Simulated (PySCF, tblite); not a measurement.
# C₅H₁₀BNS: geometry, infrared bands and NMR shifts

What infrared bands and NMR shifts should C₅H₁₀BNS (`CC#CB(N)SCC`) show?

Computed with tblite 0.8.0 and PySCF 2.14.0, with density-fitted response routines of our own, on a single molecule in the gas phase. Atoms count from 0, in the outputs and in this text.

**1. Starting geometry**

18 atoms, charge 0, multiplicity 1; geometry from: force field or distance geometry start.

Bonds of the start (Å): C0–C1 1.45, C1–C2 1.23, C2–B3 1.54, B3–N4 1.55, B3–S5 1.89, S5–C6 1.83, C6–C7 1.51, C0–H8 1.13, C0–H9 1.12, C0–H10 1.11, N4–H11 1.04, N4–H12 1.05, C6–H13 1.11, C6–H14 1.12, C7–H15 1.11, C7–H16 1.10, C7–H17 1.09.

**2. Geometry optimisation with GFN2-xTB**

The job: settings as JSON, then the geometry in Å.

```
{"job": {"kind": "relax", "xc": "GFN2-xTB", "basis": "xTB"}, "charge": 0, "multiplicity": 1}
C     -4.068900     0.530800     0.211900
C     -2.678100     0.123800     0.135000
C     -1.503800    -0.223200     0.083500
B     -0.018900    -0.637200     0.000600
N      0.164500    -2.158200    -0.222900
S      1.113400     0.462500    -1.043500
C      2.366100     1.269400     0.012300
C      3.284300     0.196200     0.553700
H     -4.135700     1.641000     0.020700
H     -4.679200     0.003000    -0.562400
H     -4.432300     0.332900     1.239400
H     -0.218100    -2.686400     0.590600
H     -0.469200    -2.384900    -1.030000
H      2.997800     1.916200    -0.625100
H      1.887400     1.872500     0.826800
H      2.637100    -0.683200     0.778500
H      3.984200    -0.048300    -0.263000
H      3.760700     0.479200     1.487900
```

Launch:

```sh
$ OMP_NUM_THREADS=1 python probes_run.py task.json out
```

The driver reads the jobs from task.json and runs them one after another.

Log:

```text
step      E/eV     max force
  0    -628.95895    2.509
  1    -629.17725    2.028
  2    -629.24114    3.890
  3    -629.41246    0.918
  4    -629.45504    0.572
  5    -629.52876    0.600
  6    -629.56640    0.601
  7    -629.62353    0.728
  8    -629.67709    0.664
  9    -629.74904    0.709
 10    -629.82646    0.843
 11    -629.92091    0.966
 12    -630.02590    0.994
 13    -630.11797    1.035
 14    -630.13146    2.552
 15    -630.17070    1.814
 16    -630.27501    0.704
 17    -630.32253    0.566
 18    -630.45191    0.666
 19    -630.48729    0.569
 20    -630.52722    0.449
 21    -630.56764    0.579
 22    -630.60102    0.417
 23    -630.61766    0.693
 24    -630.63326    0.408
 25    -630.64027    0.346
 26    -630.64698    0.190
 27    -630.65122    0.212
 28    -630.65637    0.144
 29    -630.66089    0.157
 30    -630.66536    0.176
 31    -630.67158    0.205
 32    -630.67873    0.242
 33    -630.68560    0.192
 34    -630.69219    0.215
 35    -630.69936    0.270
 36    -630.70766    0.297
 37    -630.71589    0.297
 38    -630.72211    0.173
 39    -630.72642    0.133
 40    -630.73027    0.226
 41    -630.73408    0.232
 42    -630.73847    0.178
 43    -630.74128    0.168
 44    -630.74407    0.157
 45    -630.74759    0.188
 46    -630.75202    0.217
 47    -630.75586    0.168
 48    -630.75848    0.116
 49    -630.76019    0.104
 50    -630.76172    0.114
 51    -630.76319    0.098
 52    -630.76455    0.082
 53    -630.76592    0.110
 54    -630.76733    0.105
 55    -630.76836    0.065
 56    -630.76899    0.066
 57    -630.76949    0.046
 58    -630.77010    0.054
 59    -630.77075    0.060
 60    -630.77132    0.055
 61    -630.77184    0.058
 62    -630.77247    0.062
 63    -630.77344    0.083
 64    -630.77476    0.095
 65    -630.77609    0.088
 66    -630.77715    0.068
 67    -630.77805    0.069
 68    -630.77894    0.092
 69    -630.77965    0.080
 70    -630.78006    0.043
 71    -630.78029    0.035
 72    -630.78054    0.042
 73    -630.78092    0.068
 74    -630.78142    0.077
 75    -630.78193    0.058
 76    -630.78232    0.043
 77    -630.78263    0.044
 78    -630.78292    0.052
 79    -630.78319    0.043
 80    -630.78340    0.033
 81    -630.78354    0.034
 82    -630.78366    0.033
 83    -630.78378    0.026
 84    -630.78389    0.023
 85    -630.78398    0.020
 86    -630.78405    0.017
 87    -630.78410    0.016
 88    -630.78416    0.018
 89    -630.78423    0.022
 90    -630.78431    0.025
 91    -630.78440    0.029
 92    -630.78452    0.031
 93    -630.78468    0.039
 94    -630.78494    0.052
 95    -630.78530    0.061
 96    -630.78568    0.055
 97    -630.78600    0.043
 98    -630.78633    0.050
 99    -630.78686    0.075
100    -630.78781    0.108
101    -630.78913    0.112
102    -630.79035    0.091
103    -630.79135    0.075
104    -630.79217    0.087
105    -630.79298    0.308
106    -630.79437    0.124
107    -630.79746    0.173
108    -630.79922    0.348
109    -630.80043    0.262
110    -630.80519    0.160
111    -630.80847    0.128
112    -630.82076    0.407
113    -630.82901    0.365
114    -630.84044    0.277
115    -630.83828    0.585
116    -630.86192    0.369
117    -630.87489    0.491
118    -630.91052    0.544
119    -630.92864    0.818
120    -630.89000    1.238
121    -630.96616    0.937
122    -630.94615    1.390
123    -630.99847    0.261
124    -631.00451    0.397
125    -631.01271    0.225
126    -631.01768    0.301
127    -631.02247    0.268
128    -631.02555    0.169
129    -631.03110    0.223
130    -631.03553    0.240
131    -631.03873    0.173
132    -631.04080    0.136
133    -631.04274    0.127
134    -631.04498    0.124
135    -631.04691    0.130
136    -631.04963    0.145
137    -631.05281    0.144
138    -631.05581    0.181
139    -631.05874    0.193
140    -631.06191    0.206
141    -631.06576    0.195
142    -631.06984    0.175
143    -631.07225    0.143
144    -631.07452    0.145
145    -631.07655    0.085
146    -631.07714    0.130
147    -631.07796    0.076
148    -631.07844    0.047
149    -631.07892    0.047
150    -631.07937    0.036
151    -631.07959    0.035
152    -631.07979    0.044
153    -631.08001    0.033
154    -631.08035    0.041
155    -631.08079    0.047
156    -631.08127    0.055
157    -631.08171    0.052
158    -631.08211    0.049
159    -631.08249    0.045
160    -631.08293    0.046
161    -631.08332    0.035
162    -631.08360    0.034
163    -631.08382    0.036
164    -631.08407    0.048
165    -631.08445    0.063
166    -631.08498    0.069
167    -631.08564    0.069
168    -631.08649    0.078
169    -631.08770    0.128
170    -631.08938    0.150
171    -631.09117    0.119
172    -631.09253    0.075
173    -631.09230    0.145
174    -631.09394    0.126
175    -631.09445    0.109
176    -631.09588    0.067
177    -631.09657    0.076
178    -631.09753    0.077
179    -631.09841    0.067
180    -631.09911    0.061
181    -631.09964    0.046
182    -631.10003    0.044
183    -631.10039    0.044
184    -631.10069    0.041
185    -631.10103    0.037
186    -631.10132    0.031
187    -631.10151    0.030
188    -631.10167    0.027
189    -631.10185    0.027
190    -631.10203    0.025
191    -631.10219    0.030
192    -631.10232    0.028
193    -631.10242    0.032
194    -631.10255    0.050
195    -631.10275    0.075
196    -631.10311    0.095
197    -631.10360    0.097
198    -631.10407    0.070
199    -631.10440    0.054
200    -631.10461    0.048
201    -631.10477    0.055
202    -631.10489    0.047
203    -631.10496    0.026
204    -631.10501    0.015
205    -631.10505    0.012
206    -631.10508    0.013
207    -631.10510    0.009
```

Relaxation path: (not every step is listed)

```
step  energy from step 0 (eV)  largest force (eV/Å)
   0                   0.0000                2.5092
   1                  -0.2183                2.0280
   2                  -0.2822                3.8903
   3                  -0.4535                0.9181
   4                  -0.4961                0.5724
   5                  -0.5698                0.5999
   6                  -0.6075                0.6006
   7                  -0.6646                0.7285
   8                  -0.7181                0.6638
  27                  -1.6923                0.2115
  46                  -1.7931                0.2168
  65                  -1.8171                0.0882
  84                  -1.8249                0.0225
 103                  -1.8324                0.0752
 122                  -1.9872                1.3904
 141                  -2.1068                0.1946
 160                  -2.1240                0.0456
 179                  -2.1395                0.0672
 198                  -2.1451                0.0696
 202                  -2.1459                0.0472
 203                  -2.1460                0.0260
 204                  -2.1461                0.0146
 205                  -2.1461                0.0124
 206                  -2.1461                0.0134
 207                  -2.1462                0.0088
```

Close pairs (by a distance rule), those that changed most:

```
  bond  before (Å)  after (Å)  change (Å)
 B3–N4       1.548      1.392      -0.157
 B3–S5       1.893      1.821      -0.071
N4–H12       1.051      1.005      -0.046
 C0–H8       1.129      1.090      -0.038
N4–H11       1.043      1.005      -0.038
C6–H14       1.121      1.089      -0.032
 C2–B3       1.544      1.513      -0.031
 C0–H9       1.118      1.090      -0.028
```

The next job starts from the end point, and lists it.

**3. Vibrational analysis with GFN2-xTB**

The job: settings as JSON, then the geometry in Å.

```
{"job": {"kind": "ir", "xc": "GFN2-xTB", "basis": "xTB"}, "charge": 0, "multiplicity": 1}
C     -2.760609     0.922739     0.882428
C     -1.728970     0.085975     0.311232
C     -0.877581    -0.625022    -0.162314
B      0.233865    -1.458604    -0.760615
N      0.031485    -2.791830    -1.104409
S      1.875935    -0.737785    -1.077242
C      1.713172     0.962312    -0.411229
C      1.830001     0.989210     1.100962
H     -2.509046     1.975330     0.749146
H     -3.716741     0.722171     0.398506
H     -2.856336     0.716209     1.948725
H     -0.844253    -3.269191    -0.982485
H      0.750911    -3.366089    -1.508625
H      2.520696     1.528808    -0.874559
H      0.753674     1.358964    -0.740727
H      1.017312     0.423309     1.552018
H      2.776054     0.553509     1.414593
H      1.781673     2.016302     1.458657
```

Log:

```text
mode    cm-1     km/mol
  1     -16.0      0.04
  2      49.8      2.79
  3      64.8      0.56
  4      91.7      0.90
  5     135.2      1.78
  6     175.6      3.50
  7     233.0      2.00
  8     261.9      0.66
  9     282.0      0.67
 10     322.7      0.72
 11     338.9      0.60
 12     409.1      1.25
 13     454.6      4.37
 14     516.9     95.93
 15     518.5     14.74
 16     556.5    127.94
 17     686.4      0.92
 18     742.6     10.23
 19     792.4      7.28
 20     966.3    170.80
 21    1015.4      6.96
 22    1018.7      4.87
 23    1024.0      7.76
 24    1037.6      6.02
 25    1081.0      2.25
 26    1157.6    106.31
 27    1231.8      0.63
 28    1260.2     13.01
 29    1356.2    162.49
 30    1388.9      2.40
 31    1402.5      4.39
 32    1446.4      0.44
 33    1454.9      5.91
 34    1455.8      5.31
 35    1489.0      3.94
 36    1497.0      1.00
 37    1521.9    139.36
 38    2332.7    146.65
 39    2989.3      9.26
 40    2995.5     33.88
 41    2995.7      2.38
 42    2996.7     22.42
 43    3005.1     32.48
 44    3017.9     41.39
 45    3034.5     20.12
 46    3038.8     18.56
 47    3500.0      7.55
 48    3539.6      1.25
```

Which atoms move in the most intense modes:

```
cm⁻¹  km/mol                                 atoms
 517    95.9            H11 57 %, B3 19 %, C2 11 %
 556   127.9                     H12 82 %, N4 14 %
 966   170.8  B3 28 %, C0 14 %, H11 14 %, H12 14 %
1158   106.3    B3 31 %, C2 20 %, C1 15 %, C0 13 %
1356   162.5                      B3 58 %, N4 13 %
1522   139.4           H12 39 %, H11 39 %, N4 17 %
2333   146.7                      C1 52 %, C2 46 %
3018    41.4                              H17 91 %
```

**4. Shielding tensors: PBE0/pcSseg-1**

The job, as its differences from that of step 3:

```diff
@@ -1,2 +1,2 @@
-{"job": {"kind": "ir", "xc": "GFN2-xTB", "basis": "xTB"}, "charge": 0, "multiplicity": 1}
+{"job": {"kind": "nmr", "xc": "PBE0", "basis": "pcSseg-1"}, "charge": 0, "multiplicity": 1}
 C     -2.760609     0.922739     0.882428
```

Method: GIAO PBE0/pcSseg-1 NMR shielding, non-relativistic, gas phase.

Log:

```text
coarse grid: 15408 points
cycle   1  E = -673.7350867575  dE =  8.809e-01  |g| = 5.122e-01  |ddm| = 4.037e+00
cycle   2  E = -673.7084335176  dE =  2.665e-02  |g| = 6.203e-01  |ddm| = 1.068e+00
cycle   3  E = -673.7938936780  dE = -8.546e-02  |g| = 2.011e-01  |ddm| = 6.091e-01
cycle   4  E = -673.8039151330  dE = -1.002e-02  |g| = 4.258e-02  |ddm| = 1.749e-01
cycle   5  E = -673.8042737426  dE = -3.586e-04  |g| = 1.836e-02  |ddm| = 4.267e-02
cycle   6  E = -673.8043524009  dE = -7.866e-05  |g| = 3.161e-03  |ddm| = 1.726e-02
cycle   7  E = -673.8043543102  dE = -1.909e-06  |g| = 1.048e-03  |ddm| = 3.847e-03
final grid: 143712 points
cycle   8  E = -673.8512279346  dE = -4.593e-05  |g| = 1.042e-02  |ddm| = 4.529e-02
cycle   9  E = -673.8512115766  dE =  1.636e-05  |g| = 1.324e-02  |ddm| = 2.059e-02
cycle  10  E = -673.8512543156  dE = -4.274e-05  |g| = 1.190e-03  |ddm| = 1.207e-02
cycle  11  E = -673.8512546229  dE = -3.073e-07  |g| = 4.982e-04  |ddm| = 1.259e-03
cycle  12  E = -673.8512546747  dE = -5.185e-08  |g| = 2.019e-04  |ddm| = 5.020e-04
cycle  13  E = -673.8512546843  dE = -9.607e-09  |g| = 4.357e-05  |ddm| = 1.701e-04
cycle  14  E = -673.8512546848  dE = -4.743e-10  |g| = 1.415e-05  |ddm| = 6.169e-05
converged SCF energy = -673.8512546848

GIAO shielding tensors (ppm)
atom      isotropic    diamagn.    paramagn.     s11        s22        s33       span
  0 C      180.834     251.859     -71.025    173.110    173.588    195.804     22.695
  1 C       70.530     275.424    -204.894     -7.367     -5.541    224.497    231.865
  2 C       99.633     257.285    -157.651      7.706     14.726    276.467    268.761
  3 B       68.644     196.254    -127.610     31.460     64.395    110.077     78.617
  4 N      169.251     316.023    -146.772     83.268    207.956    216.530    133.262
  5 S      495.579    1059.406    -563.827    372.341    546.720    567.676    195.335
  6 C      155.137     251.206     -96.069    141.735    150.566    173.111     31.376
  7 C      165.526     249.491     -83.965    147.346    162.615    186.618     39.272
  8 H       29.508      30.627      -1.120     24.107     28.626     35.790     11.683
  9 H       29.535      26.535       3.000     24.355     27.566     36.684     12.329
 10 H       29.518      28.608       0.909     24.734     27.734     36.085     11.350
 11 H       28.003      30.421      -2.418     22.337     25.327     36.344     14.007
 12 H       28.327      29.634      -1.307     22.385     26.760     35.836     13.452
 13 H       29.223      30.970      -1.746     23.227     27.805     36.638     13.411
 14 H       28.682      34.124      -5.442     25.193     27.099     33.754      8.560
 15 H       30.013      33.149      -3.136     25.094     30.868     34.076      8.981
 16 H       30.572      30.434       0.138     26.502     28.578     36.635     10.133
 17 H       30.518      30.584      -0.066     26.191     26.918     38.444     12.253
```

Run time: 60 s. Hardware: 1 thread of Arm Neoverse N1, shared host; peak memory 0.85 GiB.

The references, computed at this level on geometries of the same kind, shield at (ppm): 1H TMS 31.72, 13C TMS 186.9, 15N NH3 267.7, 11B BF3·OEt2 100.1, 33S CS2 504. Their shielding less the atom's gives the shift. The references are single molecules in the gas phase, so shifts against H2O, NH3, PH3, H3PO4 or CFCl3 are not on the usual liquid scales and can be off by tens of ppm. Atoms listed in one row are averaged.

```
        atoms                              environment  σ (ppm)  δ (ppm)  δ scaled to CDCl3
           C1                            alkyne carbon     70.5    116.4              111.7
           C2                            alkyne carbon     99.6     87.3               83.3
           C6                      sp3 CH2 bonded to S    155.1     31.8               24.7
           C7                            methyl carbon    165.5     21.4               19.0
           C0                propargylic methyl carbon    180.8      6.1                4.0
     H11, H12       hydrogen on a nitrogen bonded to B    28.16     3.55                  –
     H13, H14       hydrogen on an sp3 CH2 bonded to S    28.95     2.76               2.71
  H8, H9, H10  hydrogen on a propargylic methyl carbon    29.52     2.20               2.18
H15, H16, H17              hydrogen on a methyl carbon    30.37     1.35               1.38
           B3                  boron bonded to C, N, S     68.6     31.4                  –
           N4                nitrogen bonded to B, 2 H    169.3     98.5                  –
           S5                    sulfur bonded to C, B      496        8                  –
```

The scaled column applies a straight-line fit of computed shieldings to shifts measured in CDCl3, with any fitted terms for Cl, Br or S neighbours (root-mean-square error 0.16 ppm for H, 1.9 ppm for C).

The run also stored atomic charges by several schemes (e):

```
atoms  Mulliken    IAO  Hirshfeld  ESP fit
   C0     -0.17  -0.44      -0.09    -0.59
   C1     -0.25  -0.01      -0.02     0.33
   C2     -0.23  -0.19      -0.14    -0.53
   B3      0.42   0.08       0.12     0.58
   N4     -0.44  -0.54      -0.24    -0.97
   S5     -0.22   0.02      -0.06    -0.39
   C6     -0.36  -0.31      -0.06     0.17
   C7     -0.27  -0.42      -0.13    -0.25
```

Mayer bond orders: C0–C1 1.19, C1–C2 2.57, C2–B3 1.04, B3–N4 1.34, B3–S5 1.03, S5–C6 1.00, C6–C7 1.03.

**5. What came out**

| quantity | value |
| --- | --- |
| strongest single infrared mode (GFN2-xTB) | 966 cm⁻¹, 171 km/mol |
| zero-point energy (GFN2-xTB) | 89.9 kcal/mol |
| 13C shifts against TMS (PBE0/pcSseg-1) | 116.4, 87.3, 31.8, 21.4, 6.1 ppm |
| 1H shifts against TMS (PBE0/pcSseg-1, means over atoms taken as alike) | 3.55, 2.76, 2.20, 1.35 ppm |
| 11B shifts against BF3·OEt2 (PBE0/pcSseg-1) | 31.4 ppm |
| 15N shifts against NH3 (PBE0/pcSseg-1) | 98.5 ppm |
| 33S shifts against CS2 (PBE0/pcSseg-1) | 8 ppm |

**Reading.** The optimisation took 207 steps and gained 2.146 eV; among the close pairs (by a distance rule), B3–N4 changed most, from 1.548 to 1.392 Å. The lowest mode is slightly imaginary (16i cm⁻¹), a soft motion within the noise of the Hessian, so the minimum is not strictly shown. The strongest single mode, at 966 cm⁻¹, has its largest shares on B3, C0, H11 and H12 (the list is cut at 4 atoms). GFN2-xTB is a fitted tight-binding method: band positions and strengths are rough. Its intensities can rank the bands wrongly. At PBE0/pcSseg-1: The widest tensor belongs to C2: span 269 ppm, with a paramagnetic part of -158 ppm.
